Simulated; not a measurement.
# ScAg: the cost of one run

Computed with an electronic-structure code (DFT r2SCAN, scalar-relativistic, plane waves, PAW, unless a step's input says otherwise).

1 further run of the same task is left out (set aside as unsound or not needed). Runs told in other sessions of the task aren't counted.

## (1) The system as given

Symmetry: Pm-3m, No. 221, cubic system. The conventional cell has a = 3.296 Å, b = 3.296 Å, c = 3.296 Å, α = 90.00°, β = 90.00°, γ = 90.00°. Around Sc (site symmetry m-3m) lie 8 Pd at 2.85 Å. Pd (site symmetry m-3m) has 8 Sc at 2.85 Å in its first shell of neighbours.

As a file:

```cif
data_structure
_symmetry_space_group_name_H-M 'Pm-3m'
_symmetry_Int_Tables_number 221
_cell_length_a 3.2955
_cell_length_b 3.2955
_cell_length_c 3.2955
_cell_angle_alpha 90.000
_cell_angle_beta 90.000
_cell_angle_gamma 90.000
_cell_volume 35.79
loop_
_atom_site_label
_atom_site_type_symbol
_atom_site_symmetry_multiplicity
_atom_site_Wyckoff_symbol
_atom_site_fract_x
_atom_site_fract_y
_atom_site_fract_z
_atom_site_occupancy
Sc1 Sc 1 b 0.50000 0.50000 0.50000 1
Pd1 Pd 1 a 0.00000 0.00000 0.00000 1
```

This cell was relaxed beforehand with the same method: volume 17.90 Å³/atom, gap on the mesh none (metal).

## (2) Swap Pd → Ag

ScAg starts from the relaxed positions of ScPd, with all lengths scaled by 1.013, a guess from tabulated radii.

## (3) Quick check of gap, pressure and forces (ScAg)

Contents of input.yaml:

```yaml
crystal:
  lattice:
    - [3.3394968774, 0.0, 0.0]
    - [0.0, 3.3394968774, 0.0]
    - [0.0, 0.0, 3.3394968774]
  atoms:
    - { symbol: Sc, position: [0.5, 0.5, 0.5] }
    - { symbol: Ag, position: [0.0, 0.0, 0.0] }
basis:
  ecutwfc: 500
kpoints:
  mp_grid: { grid: [6, 6, 6] }
hamiltonian:
  xc: r2scan
scf:
  occupations: { method: gaussian, width: 0.1 }
output:
  forces: true
  stress: true
  eigenvalues: true
```

The run is started by

```bash
$ dft run input.yaml --threads 1 --pin off --max-ram 2560MiB --backend cpu --events-out ev --progress --plain --runs-dir out
```

**Question.** How long does this run take on 1 thread of Arm Neoverse V1, shared host, and how much memory does it need?

About 3.1 s, with a peak of 0.36 GiB.
